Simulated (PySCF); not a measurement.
# GeClF2−, an adduct: interaction energy, part 4 of 4

PySCF 2.14.0. Atoms count from 0, parts from 1.

## 12. What came out

What follows sums up all 4 parts.

| quantity | value |
| --- | --- |
| point group | Cs |
| rotational constants (main isotopes) | 5.06, 2.57, 2.18 GHz |
| CCSD(T) estimate at 2.11 Å | -39.88 kcal/mol |
| CCSD(T) estimate at 2.23 Å | -44.68 kcal/mol |
| CCSD(T) estimate at 2.34 Å | -45.82 kcal/mol |
| CCSD(T) estimate at 2.46 Å | -44.82 kcal/mol |
| CCSD(T) estimate at 2.58 Å | -42.59 kcal/mol |
| CCSD(T) estimate at 2.93 Å | -33.43 kcal/mol |
| CCSD(T) estimate at 3.51 Å | -20.13 kcal/mol |
| CCSD(T) estimate at 4.69 Å | -7.94 kcal/mol |

The start of the PBE0/def2-TZVPD relaxation was shaken at random by about 0.01 Å, so part of the energy gained, and of the first lengths quoted, undoes that. The optimisation took 4 steps and gained 0.379 eV; among the close pairs (by a distance rule), Ge1–F2 changed most, from 1.979 to 1.807 Å. No frequency check was run at this level, so the end point may be a saddle. At 2.34 Å Ge1 and Cl3 of different parts are bonded (2.34 Å), so this energy is that of a chemical bond rather than of a weak contact. Along the rigid scan the CCSD(T) estimate is lowest at 2.34 Å (-45.82 kcal/mol), where MP2 at the limit misses it by -1.13 and Hartree-Fock by +3.82.

Run times: 9 timed runs behind this (inputs of 4 atoms) needed 89 s to 6.2 min of wall time each (median 6 min), on one thread of Arm Neoverse N1. The hosts were shared with other jobs.
